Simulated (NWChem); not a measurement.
Species: C₂HF₃; SMILES FC(F)=CF

```xyz
6

F      0.0393    -1.8785     0.0000
C     -0.6452    -0.7413     0.0000
C     -0.0255     0.4351     0.0000
F      1.2705     0.5988     0.0000
F     -0.6703     1.5754     0.0000
H     -1.7322    -0.8241     0.0000
```
Atoms are numbered in this order, from 1.

Program: NWChem. Pople sets run with spherical d functions. All runs use the structure optimised with PBE0/def2-SVP. Total energies compare along this basis series because the functional is fixed.

| level | basis functions | energy (Ha) | highest occupied level (eV) | orbital gap (eV) | dipole (D) |
|---|---|---|---|---|---|
| B3LYP/STO-3G | 26 | -370.9593 | (withheld) | 7.20 | (withheld) |
| B3LYP/3-21G | 47 | -374.2271 | -6.71 | 7.50 | 1.14 |
| B3LYP/6-31G* | 72 | -376.2682 | -6.77 | 7.63 | 1.08 |
| B3LYP/6-31+G* | 92 | -376.2993 | -7.38 | 7.34 | 1.33 |
| B3LYP/def2-SVP | 75 | -375.9968 | -7.08 | 7.58 | 1.15 |
| B3LYP/def2-SVPD | 117 | -376.0277 | -7.47 | 7.48 | 1.26 |
| B3LYP/def2-TZVP | 161 | -376.4552 | -7.30 | 7.55 | 1.20 |
| B3LYP/6-311++G** | 117 | -376.4062 | -7.47 | 7.25 | 1.34 |
| B3LYP/aug-cc-pVTZ | 253 | -376.4422 | -7.37 | 7.03 | 1.21 |

What belongs in the gaps?


- B3LYP/STO-3G, highest occupied level (eV): -3.19
- B3LYP/STO-3G, dipole (D): 0.47
